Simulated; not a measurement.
# Zn7CdSe8: gaps at several levels of theory, part 2 of 4

Aim: the gap, band edges and levels at named points of Zn7CdSe8.

DFT PBEsol, scalar-relativistic, plane waves, PAW. The steps go on from the part before.

## Step 3: A loose first relaxation

The input, input.yaml:

```yaml
crystal:
  lattice:
    - [-5.7267178, 0.0, 5.7267178]
    - [-5.7267178, -5.7267178, 0.0]
    - [0.0, -5.7267178, 5.7267178]
  atoms:
    - { symbol: Cd, position: [0.0, 0.5, 0.0] }
    - { symbol: Zn, position: [0.0, 0.0, 0.0] }
    - { symbol: Zn, position: [0.0, 0.5, 0.5] }
    - { symbol: Zn, position: [0.0, 0.0, 0.5] }
    - { symbol: Zn, position: [0.5, 0.5, 0.0] }
    - { symbol: Zn, position: [0.5, 0.0, 0.0] }
    - { symbol: Zn, position: [0.5, 0.5, 0.5] }
    - { symbol: Zn, position: [0.5, 0.0, 0.5] }
    - { symbol: Se, position: [0.125, 0.125, 0.125] }
    - { symbol: Se, position: [0.125, 0.625, 0.125] }
    - { symbol: Se, position: [0.125, 0.125, 0.625] }
    - { symbol: Se, position: [0.125, 0.625, 0.625] }
    - { symbol: Se, position: [0.625, 0.125, 0.125] }
    - { symbol: Se, position: [0.625, 0.625, 0.125] }
    - { symbol: Se, position: [0.625, 0.125, 0.625] }
    - { symbol: Se, position: [0.625, 0.625, 0.625] }
basis:
  ecutwfc: 420
kpoints:
  mp_grid: { grid: [4, 4, 4] }
hamiltonian:
  xc: pbesol
scf:
  occupations: { method: gaussian, width: 0.1 }
output:
  forces: true
  stress: true
  eigenvalues: true
relax:
  adjacent_minimum: "off"
  f_tol: 0.05
  max_steps: 80
  cell: { stress_tol: 0.5 }
```

Started as:

```bash
$ dft run input.yaml --threads 4 --pin off --max-ram 10240MiB --backend cpu --events-out ev --progress --plain --runs-dir out
```

Output:

```text
Warning: RAYON_NUM_THREADS=4 ignored (pool sized by the plan → 4); use --threads N
Engine: dft, x86_64-unknown-linux-gnu
Pseudopotentials: kind: paw
Pseudopotential: Cd, paw, valence charge 20, recommended cutoff 420 eV (normal), Cd.paw
Pseudopotential: Zn, paw, valence charge 12, recommended cutoff 420 eV (normal), Zn.paw
Pseudopotential: Se, paw, valence charge 16, recommended cutoff 420 eV (normal), Se.paw
Functional definition: PBEsol
  exchange = pbesol_x
  correlation = pbesol_c
Crystal: 16 atoms, lattice volume = 375.619 Å³
Basis set: ecut = 420 eV, 7391 PW (Γ), exchange–correlation on 120×120×120 points (8 copies of the dense FFT grid, shifted against one another)
Bands: 140, of which v1, the nominal top of the filled ones, is band 116 counted from 1 (115 counted from 0)
Symmetry: 24 space group operations
Space group: F-43m (ITA 216), of the structure as read, at distance tolerance 7.2e-5 Å
k-points: 8 of 64 (time reversal used)
Non-local potential: Cd, projectors of the file, l = 0: 3, l = 1: 2, l = 2: 2, l = 3: 1
Non-local potential: Zn, projectors of the file, l = 0: 2, l = 1: 2, l = 2: 3, l = 3: 1
Non-local potential: Se, projectors of the file, l = 0: 2, l = 1: 2, l = 2: 3, l = 3: 1
PAW form: soft (Blöchl's): semilocal exchange-correlation on the pseudo side does not see the compensation charge
PAW frozen core: Cd, regenerated for the run's functional, and the local potential with it (the file was generated under x = pbe(κ = 0.804, μ = 0.2195149727645171), c = pbe(β = 0.06672455060314922))
PAW frozen core: Zn, regenerated for the run's functional, and the local potential with it (the file was generated under x = pbe(κ = 0.804, μ = 0.2195149727645171), c = pbe(β = 0.06672455060314922))
PAW frozen core: Se, regenerated for the run's functional, and the local potential with it (the file was generated under x = pbe(κ = 0.804, μ = 0.2195149727645171), c = pbe(β = 0.06672455060314922))
PAW one-centre angular grid: Cd, 590 points (default); XC on 64 Gauss nodes
PAW one-centre angular grid: Zn, 590 points (default); XC on 64 Gauss nodes
PAW one-centre angular grid: Se, 590 points (default); XC on 64 Gauss nodes
Initial density: superposition of atomic densities (neutral atoms: chi_scale 0, normalization atom), corrected by the library's trained network
Initial wavefunctions: pseudopotential atomic-orbital guess
Functional: x = pbesol(κ = 0.804, μ = 0.12345679012345678), c = pbesol(β = 0.046)
SCF iter   1: F=—  HF=-74554.121734 eV  |F-HF|=—  |Δ(HF+E_count)|=         —  Δρ=3.75e-3  dr2=5.74e-2  ethr=1.77e-3  ⟨swp⟩=6.4  Hψ=3958  notcnv=0  defer=13
preconditioner: auto → Resta (q_TF=auto, 2.518 Å⁻¹)  ε∞=5.4  [insulator: Δε(μ)=0.972 eV  Ē_g=11.016 eV  σ=0.100 eV  W_gap=1.00  n_scr=112 (ndim 8)  ℏωp=23.0 eV  f_vac=0.134  D(μ)=0.00/eV (n_scr^D=0)  ε∞_Penn≈5.4]
SCF iter   2: F=—  HF=-74554.108102 eV  |F-HF|=—  |Δ(HF+E_count)|=   1.36e-2  Δρ=1.42e-3  dr2=1.32e-2  ethr=2.48e-5  ⟨swp⟩=2.0  Hψ=1855  notcnv=0  defer=18
SCF iter   3: F=—  HF=-74554.106046 eV  |F-HF|=—  |Δ(HF+E_count)|=   2.06e-3  Δρ=9.83e-4  dr2=3.61e-3  ethr=5.70e-6  ⟨swp⟩=2.0  Hψ=1477  notcnv=0  defer=18
SCF iter   4: F=—  HF=-74554.105591 eV  |F-HF|=—  |Δ(HF+E_count)|=   4.55e-4  Δρ=3.62e-4  dr2=4.93e-4  ethr=1.56e-6  ⟨swp⟩=2.0  Hψ=1472  notcnv=0  defer=18
SCF iter   5: F=—  HF=-74554.105814 eV  |F-HF|=—  |Δ(HF+E_count)|=   2.23e-4  Δρ=1.51e-4  dr2=1.12e-4  ethr=2.13e-7  ⟨swp⟩=2.0  Hψ=1555  notcnv=0  defer=18
SCF iter   6: F=—  HF=-74554.105927 eV  |F-HF|=—  |Δ(HF+E_count)|=   1.13e-4  Δρ=3.93e-5  dr2=5.03e-6  ethr=4.82e-8  ⟨swp⟩=2.0  Hψ=1562  notcnv=0  defer=18
SCF iter   7: F=—  HF=-74554.105896 eV  |F-HF|=—  |Δ(HF+E_count)|=   3.13e-5  Δρ=1.60e-5  dr2=8.07e-7  ethr=2.17e-9  ⟨swp⟩=2.0  Hψ=1914  notcnv=0  defer=18
SCF iter   8: F=-74554.105896 eV  HF=-74554.105896 eV  |F-HF|=8.00e-8  |Δ(HF+E_count)|=   7.48e-7  Δρ=4.54e-6  dr2=6.50e-8  ethr=4.31e-11  ⟨swp⟩=8.4  Hψ=6066  notcnv=0
SCF 1 converged in 8 iterations: F = -74554.105896 eV  dr2 = 6.50e-8
relax step   1: F+E_penalty+E_count = -74554.10589647 eV  Δ(F+E_penalty+E_count) = +0.000e0 eV  max|allowed force component| = 8.079e-1 eV/Å  Δτ_max = 0.0000 Å  P = -0.743 GPa  Ω = 375.619 Å³  (8 SCF iters, dr2 threshold 1.00e-7 eV, accepted)
[... 15 lines left out ...]
relax step   2: F+E_penalty+E_count = -74554.41273305 eV  Δ(F+E_penalty+E_count) = -3.068e-1 eV  max|allowed force component| = 1.501e-1 eV/Å  Δτ_max = 0.1385 Å  P = -0.535 GPa  Ω = 371.514 Å³  energy of the carried Pulay correction = +1.174e-3 eV  (8 SCF iters, dr2 threshold 1.60e-6 eV, accepted)
[... 11 lines left out ...]
relax step   3: F+E_penalty+E_count = -74554.43087171 eV  Δ(F+E_penalty+E_count) = -1.814e-2 eV  max|allowed force component| = 2.501e-2 eV/Å  Δτ_max = 0.0203 Å  P = -0.153 GPa  Ω = 369.374 Å³  energy of the carried Pulay correction = +1.791e-3 eV  (6 SCF iters, dr2 threshold 1.41e-6 eV, accepted)
[... 10 lines left out ...]
relax step   4: F+E_penalty+E_count = -74554.42910472 eV  Δ(F+E_penalty+E_count) = +1.767e-3 eV  max|allowed force component| = 2.497e-2 eV/Å  Δτ_max = 0.0000 Å  P = -0.152 GPa  Ω = 369.374 Å³  stress off target by 1.52e-1 GPa  SCF on the basis re-selected at this cell (its energy is not comparable with the rows above)  (5 SCF iters)
basis re-selected at this cell: Δ(F+E_penalty+E_count) = +1.767e-3 eV, ΔP = +0.001 GPa vs the last step (what re-selecting the basis moved, of the pressure what is left beyond the Pulay correction that the steps carried, after the strain that the cell walked since its last selection, with what the two solves' SCF thresholds leave and, on support functions, any second-order correction that the steps lacked; it is no measure of the basis error at this ecutwfc). The dense FFT grid was sized anew with the basis: this SCF ran on 54×54×54 points, the steps before it on 60×60×60, so part of this shift can come from that change (see relax.cell in the input reference). This SCF's stress stands 1.52e-1 GPa from its target on what of the cell is left free (relax.cell.stress_tol is 5.00e-1 GPa) and its largest allowed force component is 2.50e-2 eV/Å (relax.f_tol is 5.00e-2 eV/Å): within both
SCF converged after 5 iterations
Free energy (F): -74554.429105 eV
Harris-Foulkes:  -74554.429105 eV  (|F-HF|=3.71e-9)
Internal energy: -74554.429105 eV  (E = F + TS)
E sigma→0 (E₀):  -74554.429105 eV
Fermi energy:    7.505094 eV
--- Per-component energies (eV) ---
  E_band       = -3559.022914
  E_kinetic    = 2375.764867
  E_local      = -36992.964308  (includes V_loc(G=0)·N_el)
  E_nonlocal   = -396.968638
  E_hartree    = 17200.163700
  E_xc         = -1952.128870
  E_vxc        = -1373.892609  (∫ρ·V_xc dr)
  E_paw        = -31494.010094  (= ΣΔE_a)
  E_vpaw       = -1571.276485  (= ΣTr[D̂ρ^β])
  E_aug_tail   = -0.007068  (compensation charges beyond the density's cutoff)
  E_ewald      = -23308.269743
  E_core_change = 13.991048  (= ΣΔE_core)
  E_smearing   = -0.000000  (= −TS)
  E_closure    = -0.000000  (closes the sum)
  Σ components = -74554.429105   (vs F -74554.429105, Δ=0.00e0)
--- Forces (eV/Å), atoms counted from 1 ---
  atom   1  Cd     0.00000000    -0.00000000     0.00000000
  atom   2  Zn     0.00000000    -0.00000000     0.01242269
  atom   3  Zn    -0.01242269    -0.00000000    -0.00000000
  atom   4  Zn     0.00000000     0.01242269    -0.00000000
  atom   5  Zn     0.00000000    -0.01242269    -0.00000000
  atom   6  Zn     0.01242269    -0.00000000    -0.00000000
  atom   7  Zn     0.00000000    -0.00000000    -0.01242269
  atom   8  Zn     0.00000000    -0.00000000    -0.00000000
  atom   9  Se    -0.02496668    -0.02496668    -0.02496668
  atom  10  Se     0.02496668     0.02496668    -0.02496668
  atom  11  Se     0.00345624    -0.00345624    -0.00345624
  atom  12  Se     0.02496668    -0.02496668     0.02496668
  atom  13  Se    -0.00345624     0.00345624    -0.00345624
  atom  14  Se    -0.02496668     0.02496668     0.02496668
  atom  15  Se    -0.00345624    -0.00345624     0.00345624
  atom  16  Se     0.00345624     0.00345624     0.00345624
  max |Σ_I F_I| component: 2.52e-16 eV/Å
--- Stress (GPa, compression-positive) ---
       -0.152471       0.000000       0.000000
        0.000000      -0.152471       0.000000
       -0.000000       0.000000      -0.152471
  P = ⅓ Tr σ = -0.1525 GPa (-1.525 kbar)
--- Band table (eV; the first three rows and the last of 8) ---
  k-point 0: bands = ["-94.5572", "-55.6575", "-55.6575", "-55.6575", "-40.0401", "-40.0399", "-40.0399", "-40.0399", "-40.0393", "-40.0393", "-40.0392", "-40.0392", "-40.0392", "-40.0390", "-40.0390", "-40.0390", "-40.0351", "-40.0351", "-40.0351", "-40.0350", "-40.0350", "-40.0350", "-40.0350", "-40.0350", "-39.8803", "-39.8803", "-39.8803", "-39.8803", "-39.8803", "-39.8802", "-39.8802", "-39.8802", "-39.8698", "-39.8695", "-39.8695", "-39.8695", "-39.8687", "-39.8687", "-39.8686", "-39.8686", "-39.8686", "-39.8684", "-39.8684", "-39.8684", "-6.3310", "-5.5731", "-5.5731", "-5.5731", "-5.5409", "-5.3043", "-5.3043", "-5.3043", "-0.7193", "-0.7193", "-0.7193", "-0.6789", "-0.6789", "0.3773", "0.3773", "0.3773", "0.3948", "0.4224", "0.4224", "0.4391", "0.4391", "0.4391", "0.5440", "0.5440", "0.5440", "0.5459", "0.5459", "0.6107", "0.6107", "0.6107", "0.7233", "0.7233", "0.7345", "0.7345", "0.7345", "0.7538", "0.7538", "0.7538", "0.7692", "0.7692", "0.7836", "0.8440", "0.8440", "0.8440", "0.8826", "0.8944", "0.8944", "0.8944", "1.6814", "1.6814", "1.6814", "1.7401", "2.0944", "2.0944", "2.4594", "4.7249", "4.7249", "4.7249", "4.7571", "4.7571", "4.7571", "5.9498", "5.9498", "6.0608", "6.0608", "6.0608", "6.1760", "6.1760", "6.1760", "6.9706", "6.9706", "6.9706", "8.0294", "9.3512", "9.3512", "9.3512", "9.4681", "9.8162", "9.8162", "9.8162", "10.2211", "10.4474", "10.4474", "12.6884", "12.6884", "12.6884", "13.1517", "13.1517", "13.1517", "13.3688", "13.3688", "13.3688", "13.4059", "13.4059", "15.1950", "15.2792"]
[... 3 lines left out ...]
--- Relaxed structure (3 steps of the walk, 3 accepted, 1 SCFs on fresh bases) ---
  F+E_penalty+E_count = -74554.42910472 eV   max|allowed force component| = 2.497e-2 eV/Å   (the final SCF, on the basis selected at the relaxed cell)
  cell:  # Å, volume = 369.3742 Å³
    - [-5.694805179181772, 5.553955515856194e-33, 5.694805179181772]
    - [-5.694805179181772, -5.694805179181772, -2.0047104341923587e-33]
    - [-1.0939126833122723e-33, -5.694805179181772, 5.694805179181772]
  atoms:
    - { symbol: Cd, position: [-1.325264396195413e-19, 0.49999999999999994, -1.325264396195413e-19] }
    - { symbol: Zn, position: [-0.0011162481460397608, 0.0011162481460397604, -0.0011162481460397604] }
    - { symbol: Zn, position: [-0.00111624814603975, 0.49888375185396017, 0.5011162481460397] }
    - { symbol: Zn, position: [-0.00111624814603975, 0.00111624814603975, 0.5011162481460397] }
    - { symbol: Zn, position: [0.5011162481460397, 0.49888375185396017, -0.00111624814603975] }
    - { symbol: Zn, position: [0.5011162481460397, 0.00111624814603975, -0.00111624814603975] }
    - { symbol: Zn, position: [0.5011162481460396, 0.4988837518539603, 0.5011162481460396] }
    - { symbol: Zn, position: [0.49999999999999994, 0.0, 0.49999999999999994] }
    - { symbol: Se, position: [0.13095686429556552, 0.10712940711330338, 0.13095686429556552] }
    - { symbol: Se, position: [0.13095686429556552, 0.6309568642955654, 0.13095686429556552] }
    - { symbol: Se, position: [0.1250135643169563, 0.12499547856101445, 0.6249954785610146] }
    - { symbol: Se, position: [0.13095686429556552, 0.6309568642955654, 0.6071294071133033] }
    - { symbol: Se, position: [0.6249954785610146, 0.12499547856101445, 0.1250135643169563] }
    - { symbol: Se, position: [0.6071294071133033, 0.6309568642955654, 0.13095686429556552] }
    - { symbol: Se, position: [0.6249954785610145, 0.12499547856101456, 0.6249954785610145] }
    - { symbol: Se, position: [0.6249954785610145, 0.6250135643169562, 0.6249954785610145] }
```

It took 55 s on 4 threads of Intel Xeon at 2.70GHz, shared host; peak memory 1.5 GiB.

The steps of the relaxation:

| step | E - E(step 1) (eV/cell) | largest force component (eV/Å) | pressure (GPa) | volume (Å³) |
| --- | --- | --- | --- | --- |
| 1 | 0.0000 | 0.8079 | -0.74 | 375.62 |
| 2 | -0.3068 | 0.1501 | -0.53 | 371.51 |
| 3 | -0.3250 | 0.0250 | -0.15 | 369.37 |
| 4 | -0.3232 | 0.0250 | -0.15 | 369.37 |

Step 1 is the start. Step 4 repeats the geometry before it on a plane-wave basis chosen anew for that cell, so its energy need not be comparable with the rows above.

|  | before | after | change |
| --- | --- | --- | --- |
| a (Å) | 8.099 | 8.054 | -0.6 % |
| b (Å) | 8.099 | 8.054 | -0.6 % |
| c (Å) | 8.099 | 8.054 | -0.6 % |
| volume (Å³/atom) | 23.48 | 23.09 | -1.7 % |
| shortest distance (Å) | 2.480 | 2.437 | -1.7 % |
| space group (0.01 Å) | F-43m | F-43m | same |

Forces and stress were held to the start's 24 operations: a distortion of lower symmetry was not tested.

[end of part 2 of 4]
